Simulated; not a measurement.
# TmSi2: the cost of one run

Program: an electronic-structure code. Level of theory: DFT PBE, scalar-relativistic, plane waves, PAW; 4f electrons in the core of a trivalent norm-conserving potential. These are calculated values, not measurements.

## (1) The structure to begin with

It takes space group Fd-3m (No. 227, cubic). Conventional cell: a = 7.496 Å, b = 7.496 Å, c = 7.496 Å, α = 90.00°, β = 90.00°, γ = 90.00°. Tm (site symmetry -43m) is surrounded by 12 Si at 3.11 Å and 4 Tm at 3.25 Å. Si (site symmetry -3m) is surrounded by 6 Si at 2.65 Å and 6 Tm at 3.11 Å.

As a file:

```
Tm Si
1.0
     0.00000    3.74820    3.74820
     3.74820    0.00000    3.74820
     3.74820    3.74820    0.00000
Tm Si
2 4
Direct
  0.75000 0.75000 0.75000
  0.50000 0.50000 0.50000
  0.12500 0.62500 0.12500
  0.12500 0.12500 0.62500
  0.62500 0.12500 0.12500
  0.12500 0.12500 0.12500
```

The cell is invented: species swapped into a database cell of ErPt2 (Fd-3m, No. 227), with Tm on the Er sites and Si on the Pt sites. The dimensions are guesses.

## (2) A first look at the guess

The input, input.yaml:

```yaml
crystal:
  lattice:
    - [0.0, 3.74820499, 3.74820499]
    - [3.74820499, 0.0, 3.74820499]
    - [3.74820499, 3.74820499, 0.0]
  atoms:
    - { symbol: Tm, position: [0.75, 0.75, 0.75] }
    - { symbol: Tm, position: [0.5, 0.5, 0.5] }
    - { symbol: Si, position: [0.125, 0.625, 0.125] }
    - { symbol: Si, position: [0.125, 0.125, 0.625] }
    - { symbol: Si, position: [0.625, 0.125, 0.125] }
    - { symbol: Si, position: [0.125, 0.125, 0.125] }
basis:
  ecutwfc: 690
kpoints:
  mp_grid: { grid: [4, 4, 4] }
hamiltonian:
  xc: pbe
  pseudopotentials:
    kind: paw
    paw: { Tm: "pseudopotentials/pbe/nc/lanthanide_3plus/Tm.nc.paw" }
scf:
  occupations: { method: gaussian, width: 0.1 }
  lower_state_search: "off"
output:
  forces: true
  stress: true
  eigenvalues: true
```

The run is started by

```console
$ dft run input.yaml --threads 1 --pin off --max-ram 2560MiB --backend cpu --events-out ev --progress --plain --runs-dir out
```

Q: Estimate wall time and peak memory on 1 thread of Intel Xeon at 2.50GHz (Skylake/Cascade Lake), shared host.

About 7 s, with a peak of 0.41 GiB.
